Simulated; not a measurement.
# BiH3: a trial structure relaxed, part 3 of 3

Aim: relax BiH3 from this start, Ni3Sn (D0_19) type (P6_3/mmc, No. 194), and see where it ends.

DFT PBE, scalar-relativistic, plane waves, PAW. The steps go on from the part before.

### Step 5. Second relaxation, mesh chosen anew

input.yaml

```yaml
crystal:
  lattice:
    - [6.752567006, 0.0, 0.0]
    - [-3.376283503, 5.847894568, 0.0]
    - [0.0, 0.0, 3.4124483537]
  atoms:
    - { symbol: Bi, position: [0.3333333333, 0.6666666667, 0.25] }
    - { symbol: Bi, position: [0.6666666667, 0.3333333333, 0.75] }
    - { symbol: H, position: [0.7800948198, 0.5601896396, 0.25] }
    - { symbol: H, position: [0.2199051802, 0.7800948198, 0.75] }
    - { symbol: H, position: [0.4398103604, 0.2199051802, 0.25] }
    - { symbol: H, position: [0.2199051802, 0.4398103604, 0.75] }
    - { symbol: H, position: [0.7800948198, 0.2199051802, 0.25] }
    - { symbol: H, position: [0.5601896396, 0.7800948198, 0.75] }
basis:
  ecutwfc: 420
kpoints:
  mp_grid: { grid: [6, 6, 12] }
hamiltonian:
  xc: pbe
scf:
  occupations: { method: gaussian, width: 0.1 }
output:
  forces: true
  stress: true
  eigenvalues: true
relax:
  adjacent_minimum: "off"
  f_tol: 0.01
  max_steps: 80
  cell: { stress_tol: 0.05 }
```

Launch:

```console
> dft run input.yaml --threads 1 --pin off --max-ram 2560MiB --backend cpu --events-out ev --progress --plain --runs-dir out
```

The program printed:

```text
Warning: RAYON_NUM_THREADS=1 ignored (pool sized by the plan → 1); use --threads N
Engine: dft, x86_64-unknown-linux-gnu
Pseudopotentials: kind: paw
Pseudopotential: Bi, paw, valence charge 15, recommended cutoff 420 eV (normal), Bi.paw
Pseudopotential: H, paw, valence charge 1, recommended cutoff 420 eV (normal), H.paw
Functional definition: PBE
  parameter kappa = 0.804
  parameter beta = 0.06672455060314922
  exchange = pbe_x(kappa = kappa, mu = beta*pi^2/3)
  correlation = pbe_c(beta = beta)
Crystal: 8 atoms, lattice volume = 134.752 Å³
Basis set: ecut = 420 eV, 2639 PW (Γ), exchange–correlation on 96×96×48 points (8 copies of the dense FFT grid, shifted against one another)
Bands: 26, of which v1, the nominal top of the filled ones, is band 18 counted from 1 (17 counted from 0)
Symmetry: 24 space group operations
Space group: P63/mmc (ITA 194), of the structure as read, at distance tolerance 5.1e-5 Å
k-points: 49 of 432
Non-local potential: Bi, projectors of the file, l = 0: 2, l = 1: 2, l = 2: 2, l = 3: 2
Non-local potential: H, projectors of the file, l = 0: 2, l = 1: 1
PAW form: soft (Blöchl's): semilocal exchange-correlation on the pseudo side does not see the compensation charge
PAW one-centre angular grid: Bi, 590 points (default); XC on 64 Gauss nodes
PAW one-centre angular grid: H, 110 points (default); XC on 64 Gauss nodes
Initial density: superposition of atomic densities (neutral atoms: chi_scale 0, normalization atom), corrected by the library's trained network
Initial wavefunctions: pseudopotential atomic-orbital guess
Functional: x = pbe(κ = 0.804, μ = 0.2195149727645171), c = pbe(β = 0.06672455060314922)
SCF iter   1: F=—  HF=-24882.633601 eV  |F-HF|=—  |Δ(HF+E_count)|=         —  Δρ=5.67e-3  dr2=1.23e-1  ethr=1.77e-3  ⟨swp⟩=6.7  Hψ=6576  notcnv=0
preconditioner: auto → LDOS  [metal: Δε(μ)=0.022 eV  Ē_g=9.418 eV  σ=0.100 eV  W_gap=0.12  n_scr=32 (ndim 8)  ℏωp=12.8 eV  f_vac=0.156  D(μ)=2.68/eV (n_scr^D=14)  β→1.0]
SCF iter   2: F=—  HF=-24882.587932 eV  |F-HF|=—  |Δ(HF+E_count)|=   4.57e-2  Δρ=2.61e-3  dr2=9.72e-3  ethr=3.41e-4  ⟨swp⟩=2.0  Hψ=2318  notcnv=0  defer=111
SCF iter   3: F=—  HF=-24882.587781 eV  |F-HF|=—  |Δ(HF+E_count)|=   1.51e-4  Δρ=5.08e-4  dr2=6.50e-4  ethr=2.70e-5  ⟨swp⟩=3.0  Hψ=2126  notcnv=0  defer=111
SCF iter   4: F=—  HF=-24882.587941 eV  |F-HF|=—  |Δ(HF+E_count)|=   1.60e-4  Δρ=2.69e-4  dr2=8.67e-5  ethr=1.80e-6  ⟨swp⟩=2.0  Hψ=2047  notcnv=0  defer=111
SCF iter   5: F=—  HF=-24882.587923 eV  |F-HF|=—  |Δ(HF+E_count)|=   1.80e-5  Δρ=3.12e-5  dr2=1.14e-6  ethr=2.41e-7  ⟨swp⟩=2.0  Hψ=2066  notcnv=0  defer=111
SCF iter   6: F=-24882.587926 eV  HF=-24882.587926 eV  |F-HF|=2.12e-8  |Δ(HF+E_count)|=   2.65e-6  Δρ=5.79e-6  dr2=3.22e-8  ethr=2.78e-10  ⟨swp⟩=10.4  Hψ=7068  notcnv=0
SCF 1 converged in 6 iterations: F = -24882.587926 eV  dr2 = 3.22e-8
relax step   1: F+E_penalty+E_count = -24882.58792612 eV  Δ(F+E_penalty+E_count) = +0.000e0 eV  max|allowed force component| = 2.018e-2 eV/Å  Δτ_max = 0.0000 Å  P = +0.288 GPa  Ω = 134.752 Å³  (6 SCF iters, dr2 threshold 1.00e-7 eV, accepted)
Crystal: 8 atoms, lattice volume = 135.853 Å³
Basis set: ecut = 420 eV, 2675 PW (Γ), exchange–correlation on 96×96×48 points (8 copies of the dense FFT grid, shifted against one another)
Initial density: handed on by an earlier stage of this run
Initial wavefunctions: those handed on with the density
iter 1 solved again at ethr=7.09e-6 eV; its pass at ethr=3.10e-3 eV (dr2=2.55e-3 eV) is discarded
SCF iter   1: F=—  HF=-24882.579867 eV  |F-HF|=—  |Δ(HF+E_count)|=         —  Δρ=1.37e-3  dr2=2.55e-3  ethr=7.09e-6  ⟨swp⟩=1.2  Hψ=7783  notcnv=0
preconditioner: auto → LDOS  [metal: Δε(μ)=0.026 eV  Ē_g=9.251 eV  σ=0.100 eV  W_gap=0.15  n_scr=32 (ndim 8)  ℏωp=12.7 eV  f_vac=0.165  D(μ)=2.85/eV (n_scr^D=14)  β→1.0]
SCF iter   2: F=—  HF=-24882.579249 eV  |F-HF|=—  |Δ(HF+E_count)|=   6.18e-4  Δρ=3.12e-4  dr2=1.25e-4  ethr=7.07e-6  ⟨swp⟩=2.0  Hψ=1622  notcnv=0
SCF iter   3: F=—  HF=-24882.579219 eV  |F-HF|=—  |Δ(HF+E_count)|=   2.92e-5  Δρ=7.68e-5  dr2=1.52e-5  ethr=3.47e-7  ⟨swp⟩=2.0  Hψ=1671  notcnv=0
SCF iter   4: F=—  HF=-24882.579222 eV  |F-HF|=—  |Δ(HF+E_count)|=   2.81e-6  Δρ=5.09e-5  dr2=2.74e-6  ethr=4.23e-8  ⟨swp⟩=2.2  Hψ=2157  notcnv=0
SCF iter   5: F=-24882.579222 eV  HF=-24882.579222 eV  |F-HF|=2.43e-8  |Δ(HF+E_count)|=   1.69e-7  Δρ=7.82e-6  dr2=1.20e-7  ethr=2.22e-9  ⟨swp⟩=6.9  Hψ=5807  notcnv=0
SCF 2 converged in 5 iterations: F = -24882.579222 eV  dr2 = 1.20e-7
relax step   2: F+E_penalty+E_count = -24882.57922242 eV  Δ(F+E_penalty+E_count) = +8.704e-3 eV  max|allowed force component| = 2.122e-2 eV/Å  Δτ_max = 0.0023 Å  P = -0.933 GPa  Ω = 135.853 Å³  energy of the carried Pulay correction = -7.240e-4 eV  (5 SCF iters, dr2 threshold 8.00e-7 eV, rejected (line search))
Crystal: 8 atoms, lattice volume = 134.432 Å³
iter 1 solved again at ethr=3.59e-6 eV; its pass at ethr=3.10e-3 eV (dr2=1.29e-3 eV) is discarded
SCF iter   1: F=—  HF=-24882.590965 eV  |F-HF|=—  |Δ(HF+E_count)|=         —  Δρ=1.05e-3  dr2=1.38e-3  ethr=3.59e-6  ⟨swp⟩=2.2  Hψ=7504  notcnv=0
preconditioner: auto → LDOS  [metal: Δε(μ)=0.009 eV  Ē_g=9.342 eV  σ=0.100 eV  W_gap=0.05  n_scr=32 (ndim 8)  ℏωp=12.8 eV  f_vac=0.164  D(μ)=2.78/eV (n_scr^D=14)  β→1.0]
SCF iter   2: F=—  HF=-24882.590611 eV  |F-HF|=—  |Δ(HF+E_count)|=   3.54e-4  Δρ=2.29e-4  dr2=5.38e-5  ethr=3.59e-6  ⟨swp⟩=2.0  Hψ=1573  notcnv=0
SCF iter   3: F=—  HF=-24882.590599 eV  |F-HF|=—  |Δ(HF+E_count)|=   1.29e-5  Δρ=5.03e-5  dr2=5.28e-6  ethr=1.49e-7  ⟨swp⟩=2.0  Hψ=1694  notcnv=0
SCF iter   4: F=—  HF=-24882.590601 eV  |F-HF|=—  |Δ(HF+E_count)|=   2.28e-6  Δρ=2.89e-5  dr2=8.25e-7  ethr=1.47e-8  ⟨swp⟩=2.0  Hψ=2169  notcnv=0
SCF iter   5: F=—  HF=-24882.590599 eV  |F-HF|=—  |Δ(HF+E_count)|=   2.38e-6  Δρ=4.34e-6  dr2=3.48e-8  ethr=2.29e-9  ⟨swp⟩=2.0  Hψ=2133  notcnv=0
SCF iter   6: F=—  HF=-24882.590599 eV  |F-HF|=—  |Δ(HF+E_count)|=   2.96e-8  Δρ=7.65e-7  dr2=7.67e-10  ethr=9.66e-11  ⟨swp⟩=2.9  Hψ=2176  notcnv=0
SCF iter   7: F=-24882.590599 eV  HF=-24882.590599 eV  |F-HF|=1.46e-11  |Δ(HF+E_count)|=  9.13e-10  Δρ=1.28e-7  dr2=1.60e-11  ethr=1.00e-12  ⟨swp⟩=5.8  Hψ=5027  notcnv=0
SCF 3 converged in 7 iterations: F = -24882.590599 eV  dr2 = 1.60e-11
relax step   3: F+E_penalty+E_count = -24882.59059854 eV  Δ(F+E_penalty+E_count) = -2.672e-3 eV  max|allowed force component| = 8.446e-4 eV/Å  Δτ_max = 0.0055 Å  P = -0.119 GPa  Ω = 134.432 Å³  energy of the carried Pulay correction = +2.116e-4 eV  (7 SCF iters, accepted)
Crystal: 8 atoms, lattice volume = 132.363 Å³
Basis set: ecut = 420 eV, 2579 PW (Γ), exchange–correlation on 96×96×48 points (8 copies of the dense FFT grid, shifted against one another)
iter 1 solved again at ethr=2.70e-6 eV; its pass at ethr=3.10e-3 eV (dr2=9.71e-4 eV) is discarded
SCF iter   1: F=—  HF=-24882.593620 eV  |F-HF|=—  |Δ(HF+E_count)|=         —  Δρ=8.57e-4  dr2=1.01e-3  ethr=2.70e-6  ⟨swp⟩=2.0  Hψ=7877  notcnv=0
preconditioner: auto → LDOS  [metal: Δε(μ)=0.033 eV  Ē_g=9.356 eV  σ=0.100 eV  W_gap=0.18  n_scr=32 (ndim 8)  ℏωp=12.9 eV  f_vac=0.160  D(μ)=2.78/eV (n_scr^D=14)  β→1.0]
SCF iter   2: F=—  HF=-24882.593447 eV  |F-HF|=—  |Δ(HF+E_count)|=   1.73e-4  Δρ=2.12e-4  dr2=4.07e-5  ethr=2.70e-6  ⟨swp⟩=2.0  Hψ=1578  notcnv=0
SCF iter   3: F=—  HF=-24882.593424 eV  |F-HF|=—  |Δ(HF+E_count)|=   2.29e-5  Δρ=4.29e-5  dr2=3.30e-6  ethr=1.13e-7  ⟨swp⟩=2.1  Hψ=1750  notcnv=0
SCF iter   4: F=—  HF=-24882.593425 eV  |F-HF|=—  |Δ(HF+E_count)|=   5.27e-7  Δρ=2.18e-5  dr2=4.24e-7  ethr=9.16e-9  ⟨swp⟩=2.0  Hψ=2165  notcnv=0
SCF iter   5: F=-24882.593425 eV  HF=-24882.593425 eV  |F-HF|=1.16e-8  |Δ(HF+E_count)|=   8.86e-8  Δρ=3.52e-6  dr2=1.46e-8  ethr=1.15e-10  ⟨swp⟩=5.1  Hψ=6490  notcnv=0
SCF 4 converged in 5 iterations: F = -24882.593425 eV  dr2 = 1.46e-8
relax step   4: F+E_penalty+E_count = -24882.59342470 eV  Δ(F+E_penalty+E_count) = -2.826e-3 eV  max|allowed force component| = 1.085e-2 eV/Å  Δτ_max = 0.0081 Å  P = -0.065 GPa  Ω = 132.363 Å³  energy of the carried Pulay correction = +1.592e-3 eV  (5 SCF iters, dr2 threshold 4.14e-8 eV, accepted)
Crystal: 8 atoms, lattice volume = 126.828 Å³
Basis set: ecut = 420 eV, 2483 PW (Γ), exchange–correlation on 96×96×48 points (8 copies of the dense FFT grid, shifted against one another)
iter 1 solved again at ethr=2.49e-5 eV; its pass at ethr=3.10e-3 eV (dr2=8.95e-3 eV) is discarded
SCF iter   1: F=—  HF=-24882.600653 eV  |F-HF|=—  |Δ(HF+E_count)|=         —  Δρ=2.67e-3  dr2=9.21e-3  ethr=2.49e-5  ⟨swp⟩=2.4  Hψ=8042  notcnv=0
preconditioner: auto → LDOS  [metal: Δε(μ)=0.032 eV  Ē_g=9.423 eV  σ=0.100 eV  W_gap=0.18  n_scr=26 (ndim 8)  ℏωp=13.2 eV  f_vac=0.145  D(μ)=2.57/eV (n_scr^D=8)  β→1.0]
SCF iter   2: F=—  HF=-24882.599000 eV  |F-HF|=—  |Δ(HF+E_count)|=   1.65e-3  Δρ=6.48e-4  dr2=4.03e-4  ethr=2.49e-5  ⟨swp⟩=2.0  Hψ=1580  notcnv=0
SCF iter   3: F=—  HF=-24882.598991 eV  |F-HF|=—  |Δ(HF+E_count)|=   9.24e-6  Δρ=1.21e-4  dr2=2.58e-5  ethr=1.12e-6  ⟨swp⟩=2.2  Hψ=1787  notcnv=0
SCF iter   4: F=—  HF=-24882.598991 eV  |F-HF|=—  |Δ(HF+E_count)|=   2.01e-7  Δρ=5.98e-5  dr2=3.04e-6  ethr=7.16e-8  ⟨swp⟩=2.0  Hψ=2163  notcnv=0
SCF iter   5: F=—  HF=-24882.598979 eV  |F-HF|=—  |Δ(HF+E_count)|=   1.22e-5  Δρ=1.00e-5  dr2=1.34e-7  ethr=8.45e-9  ⟨swp⟩=2.0  Hψ=2048  notcnv=0
SCF iter   6: F=-24882.598979 eV  HF=-24882.598979 eV  |F-HF|=5.06e-9  |Δ(HF+E_count)|=   1.05e-7  Δρ=2.43e-6  dr2=9.72e-9  ethr=6.00e-11  ⟨swp⟩=6.2  Hψ=5880  notcnv=0
SCF 5 converged in 6 iterations: F = -24882.598979 eV  dr2 = 9.72e-9
relax step   5: F+E_penalty+E_count = -24882.59897871 eV  Δ(F+E_penalty+E_count) = -5.554e-3 eV  max|allowed force component| = 2.013e-2 eV/Å  Δτ_max = 0.0278 Å  P = +0.064 GPa  Ω = 126.828 Å³  energy of the carried Pulay correction = +5.392e-3 eV  (6 SCF iters, dr2 threshold 2.16e-8 eV, accepted)
Crystal: 8 atoms, lattice volume = 126.819 Å³
iter 1 solved again at ethr=5.36e-7 eV; its pass at ethr=3.10e-3 eV (dr2=1.93e-4 eV) is discarded
SCF iter   1: F=—  HF=-24882.599425 eV  |F-HF|=—  |Δ(HF+E_count)|=         —  Δρ=3.33e-4  dr2=1.85e-4  ethr=5.36e-7  ⟨swp⟩=2.0  Hψ=6351  notcnv=0
preconditioner: auto → LDOS  [metal: Δε(μ)=0.035 eV  Ē_g=9.417 eV  σ=0.100 eV  W_gap=0.19  n_scr=26 (ndim 8)  ℏωp=13.2 eV  f_vac=0.146  D(μ)=2.57/eV (n_scr^D=8)  β→1.0]
SCF iter   2: F=—  HF=-24882.599370 eV  |F-HF|=—  |Δ(HF+E_count)|=   5.49e-5  Δρ=8.75e-5  dr2=1.03e-5  ethr=5.14e-7  ⟨swp⟩=2.0  Hψ=1648  notcnv=0
SCF iter   3: F=—  HF=-24882.599345 eV  |F-HF|=—  |Δ(HF+E_count)|=   2.49e-5  Δρ=1.28e-5  dr2=3.87e-7  ethr=2.87e-8  ⟨swp⟩=2.0  Hψ=1704  notcnv=0
SCF iter   4: F=-24882.599345 eV  HF=-24882.599345 eV  |F-HF|=1.27e-8  |Δ(HF+E_count)|=   1.11e-7  Δρ=4.30e-6  dr2=1.98e-8  ethr=7.15e-11  ⟨swp⟩=6.8  Hψ=6322  notcnv=0
SCF 6 converged in 4 iterations: F = -24882.599345 eV  dr2 = 1.98e-8
relax step   6: F+E_penalty+E_count = -24882.59934545 eV  Δ(F+E_penalty+E_count) = -3.667e-4 eV  max|allowed force component| = 1.140e-4 eV/Å  Δτ_max = 0.0057 Å  P = -0.002 GPa  Ω = 126.819 Å³  energy of the carried Pulay correction = +5.398e-3 eV  (4 SCF iters, dr2 threshold 2.57e-8 eV, accepted)
Basis set: ecut = 420 eV, 2483 PW (Γ), exchange–correlation on 90×90×48 points (8 copies of the dense FFT grid, shifted against one another)
Initial wavefunctions: pseudopotential atomic-orbital guess (no wavefunctions were taken with the density)
iter 1 solved again at ethr=2.46e-7 eV; its pass at ethr=3.10e-3 eV (dr2=8.86e-5 eV) is discarded
SCF iter   1: F=—  HF=-24882.594950 eV  |F-HF|=—  |Δ(HF+E_count)|=         —  Δρ=1.45e-4  dr2=3.46e-6  ethr=2.46e-7  ⟨swp⟩=3.4  Hψ=10219  notcnv=0
preconditioner: auto → LDOS  [metal: Δε(μ)=0.035 eV  Ē_g=9.419 eV  σ=0.100 eV  W_gap=0.19  n_scr=26 (ndim 8)  ℏωp=13.2 eV  f_vac=0.146  D(μ)=2.57/eV (n_scr^D=8)  β→1.0]
SCF iter   2: F=—  HF=-24882.594969 eV  |F-HF|=—  |Δ(HF+E_count)|=   1.91e-5  Δρ=1.94e-5  dr2=3.94e-7  ethr=9.60e-9  ⟨swp⟩=2.0  Hψ=2163  notcnv=0
SCF iter   3: F=—  HF=-24882.594969 eV  |F-HF|=—  |Δ(HF+E_count)|=   1.36e-7  Δρ=6.62e-6  dr2=4.16e-8  ethr=1.09e-9  ⟨swp⟩=2.0  Hψ=2153  notcnv=0
SCF iter   4: F=—  HF=-24882.594969 eV  |F-HF|=—  |Δ(HF+E_count)|=   8.60e-9  Δρ=1.25e-6  dr2=1.31e-9  ethr=1.15e-10  ⟨swp⟩=2.0  Hψ=2093  notcnv=0
SCF iter   5: F=-24882.594969 eV  HF=-24882.594969 eV  |F-HF|=1.46e-11  |Δ(HF+E_count)|=  4.73e-11  Δρ=1.71e-7  dr2=2.45e-11  ethr=1.00e-12  ⟨swp⟩=4.6  Hψ=6229  notcnv=0
SCF 7 converged in 5 iterations: F = -24882.594969 eV  dr2 = 2.45e-11
relax step   7: F+E_penalty+E_count = -24882.59496917 eV  Δ(F+E_penalty+E_count) = +4.376e-3 eV  max|allowed force component| = 2.865e-4 eV/Å  Δτ_max = 0.0000 Å  P = -0.022 GPa  Ω = 126.819 Å³  stress off target by 3.45e-2 GPa  SCF on the basis re-selected at this cell (its energy is not comparable with the rows above)  (5 SCF iters)
basis re-selected at this cell: Δ(F+E_penalty+E_count) = +4.376e-3 eV, ΔP = -0.020 GPa vs the last step (what re-selecting the basis moved, of the pressure what is left beyond the Pulay correction that the steps carried, after the strain that the cell walked since its last selection, with what the two solves' SCF thresholds leave and, on support functions, any second-order correction that the steps lacked; it is no measure of the basis error at this ecutwfc). The dense FFT grid was sized anew with the basis: this SCF ran on 45×45×24 points, the steps before it on 48×48×24, so part of this shift can come from that change (see relax.cell in the input reference). This SCF's stress stands 3.45e-2 GPa from its target on what of the cell is left free (relax.cell.stress_tol is 5.00e-2 GPa) and its largest allowed force component is 2.86e-4 eV/Å (relax.f_tol is 1.00e-2 eV/Å): within both
SCF converged after 5 iterations
Free energy (F): -24882.594969 eV
Harris-Foulkes:  -24882.594969 eV  (|F-HF|=1.46e-11)
Internal energy: -24882.582105 eV  (E = F + TS)
E sigma→0 (E₀):  -24882.588537 eV
Entropy (-TS):   -0.012864 eV (-1.608 meV/atom)
Fermi energy:    4.570390 eV
--- Per-component energies (eV) ---
  E_band       = -389.751776
  E_kinetic    = 677.895634
  E_local      = -4218.362454  (includes V_loc(G=0)·N_el)
  E_nonlocal   = 1131.609489
  E_hartree    = 1474.574292
  E_xc         = -353.403054
  E_vxc        = -353.867590  (∫ρ·V_xc dr)
  E_paw        = -21329.225869  (= ΣΔE_a)
  E_vpaw       = -576.167687  (= ΣTr[D̂ρ^β])
  E_aug_tail   = -0.007691  (compensation charges beyond the density's cutoff)
  E_ewald      = -2265.662452
  E_smearing   = -0.012864  (= −TS)
  E_closure    = -0.000000  (closes the sum)
  Σ components = -24882.594969   (vs F -24882.594969, Δ=0.00e0)
--- Forces (eV/Å), atoms counted from 1 ---
  atom   1  Bi     0.00000000    -0.00000000     0.00000000
  atom   2  Bi    -0.00000000     0.00000000    -0.00000000
  atom   3  H     -0.00000000     0.00028645    -0.00000000
  atom   4  H     -0.00024807     0.00014323     0.00000000
  atom   5  H     -0.00024807    -0.00014323    -0.00000000
  atom   6  H      0.00000000    -0.00028645     0.00000000
  atom   7  H      0.00024807    -0.00014323    -0.00000000
  atom   8  H      0.00024807     0.00014323     0.00000000
  max |Σ_I F_I| component: 4.47e-18 eV/Å
--- Stress (GPa, compression-positive) ---
       -0.034510       0.000000      -0.000000
        0.000000      -0.034510       0.000000
       -0.000000       0.000000       0.002261
  P = ⅓ Tr σ = -0.0223 GPa (-0.223 kbar)
--- Band table (eV; the first three rows and the last of 49) ---
  k-point 0: bands = ["-18.7820", "-18.7758", "-18.7758", "-18.7750", "-18.7679", "-18.7679", "-18.6557", "-18.6557", "-18.6456", "-18.6456", "-8.4450", "-7.3528", "-0.3532", "-0.3532", "0.3407", "0.3407", "4.5278", "5.2454", "6.7516", "8.0118", "8.1167", "8.1167", "9.3848", "9.6616", "9.6616", "11.9456"]
  k-point 1: bands = ["-18.7751", "-18.7751", "-18.7687", "-18.7677", "-18.7677", "-18.7619", "-18.6606", "-18.6606", "-18.6510", "-18.6510", "-8.3557", "-7.2685", "-0.2498", "-0.2498", "0.4356", "0.4356", "3.8338", "4.0597", "7.2974", "7.9697", "7.9697", "8.1755", "9.3662", "9.3662", "10.6768", "11.7690"]
  k-point 2: bands = ["-18.7733", "-18.7733", "-18.7673", "-18.7673", "-18.7323", "-18.7261", "-18.6737", "-18.6737", "-18.6659", "-18.6659", "-8.0881", "-7.0181", "0.0570", "0.0570", "0.7163", "0.7163", "1.9706", "2.7717", "6.9962", "7.5106", "7.5106", "8.4564", "8.4564", "9.9830", "11.7343", "11.7343"]
  k-point 48: bands = ["-18.7651", "-18.7651", "-18.7637", "-18.7637", "-18.7290", "-18.7290", "-18.7271", "-18.7271", "-18.5802", "-18.5802", "-5.6630", "-5.6630", "-2.6350", "-2.6350", "2.0691", "2.0691", "2.8176", "2.8176", "4.5793", "4.5793", "5.3023", "5.3023", "10.7139", "10.7139", "11.0932", "11.0932"]
--- Relaxed structure (6 steps of the walk, 5 accepted, 1 SCFs on fresh bases) ---
  F+E_penalty+E_count = -24882.59496917 eV   max|allowed force component| = 2.865e-4 eV/Å   (the final SCF, on the basis selected at the relaxed cell)
  cell:  # Å, volume = 126.8191 Å³
    - [6.531163268883649, -5.190014637447189e-34, 3.344501795298861e-18]
    - [-3.2655816344418245, 5.656153307117057, -1.672250897649431e-18]
    - [1.6901631091001523e-18, -1.9228835789011825e-34, 3.4329941830696513]
  atoms:
    - { symbol: Bi, position: [0.3333333333333333, 0.6666666666666666, 0.24999999999999997] }
    - { symbol: Bi, position: [0.6666666666666666, 0.3333333333333333, 0.7499999999999999] }
    - { symbol: H, position: [0.7841185947956755, 0.5682371895913513, 0.24999999999999997] }
    - { symbol: H, position: [0.21588140520432442, 0.7841185947956756, 0.7499999999999999] }
    - { symbol: H, position: [0.43176281040864883, 0.21588140520432436, 0.24999999999999997] }
    - { symbol: H, position: [0.21588140520432436, 0.4317628104086487, 0.7499999999999999] }
    - { symbol: H, position: [0.7841185947956755, 0.21588140520432436, 0.24999999999999997] }
    - { symbol: H, position: [0.5682371895913513, 0.7841185947956756, 0.7499999999999999] }
```

Run time: 65 s. Hardware: 1 thread of Intel Xeon Platinum 8488C (Sapphire Rapids), shared host; peak memory 0.5 GiB.

Step by step:

```csv
step,E - E(step 1) (eV/cell),largest force component (eV/Å),pressure (GPa),volume (Å³)
1,0.0000,0.0202,0.29,134.75
2,0.0087,0.0212,-0.93,135.85
3,-0.0027,0.0008,-0.12,134.43
4,-0.0055,0.0108,-0.07,132.36
5,-0.0111,0.0201,0.06,126.83
6,-0.0114,0.0001,0.00,126.82
7,-0.0070,0.0003,-0.02,126.82
```

Step 1 is the start. Step 7 repeats the geometry before it on a plane-wave basis chosen anew for that cell, so its energy need not be comparable with the rows above. Step 2 was tried and not accepted.

|  | before | after | change |
| --- | --- | --- | --- |
| a (Å) | 6.753 | 6.531 | -3.3 % |
| b (Å) | 6.753 | 6.531 | -3.3 % |
| c (Å) | 3.412 | 3.433 | +0.6 % |
| volume (Å³/atom) | 16.84 | 15.85 | -5.9 % |
| shortest distance (Å) | 2.161 | 2.171 | +0.4 % |
| space group (0.01 Å) | P6_3/mmc | P6_3/mmc | same |

The run keeps the 24 symmetry operations of the start, so it could not have lowered the symmetry.

### Step 6. Results

What follows sums up all 3 parts. Changes of volume or cell count from the first structure of part 1.

Formation energies count from the elements, computed with the same settings in runs not shown here.

| quantity | value |
| --- | --- |
| cell | a = 6.531 Å, b = 6.531 Å, c = 3.433 Å, α = 90.00°, β = 90.00°, γ = 120.00° |
| space group | P6_3/mmc (No. 194) |
| volume | 15.85 Å³/atom |
| gap on the mesh | none (metal) |
| formation energy from the elements | +0.718 eV/atom |

**Reading.** The space group stayed P6_3/mmc, and from the first guess the volume went from 12.42 to 15.85 Å³/atom. The formation energy of +0.72 eV/atom is positive, so the elements lie lower than this structure; another structure of the compound can lie lower. Spin-orbit coupling is left out for Bi.
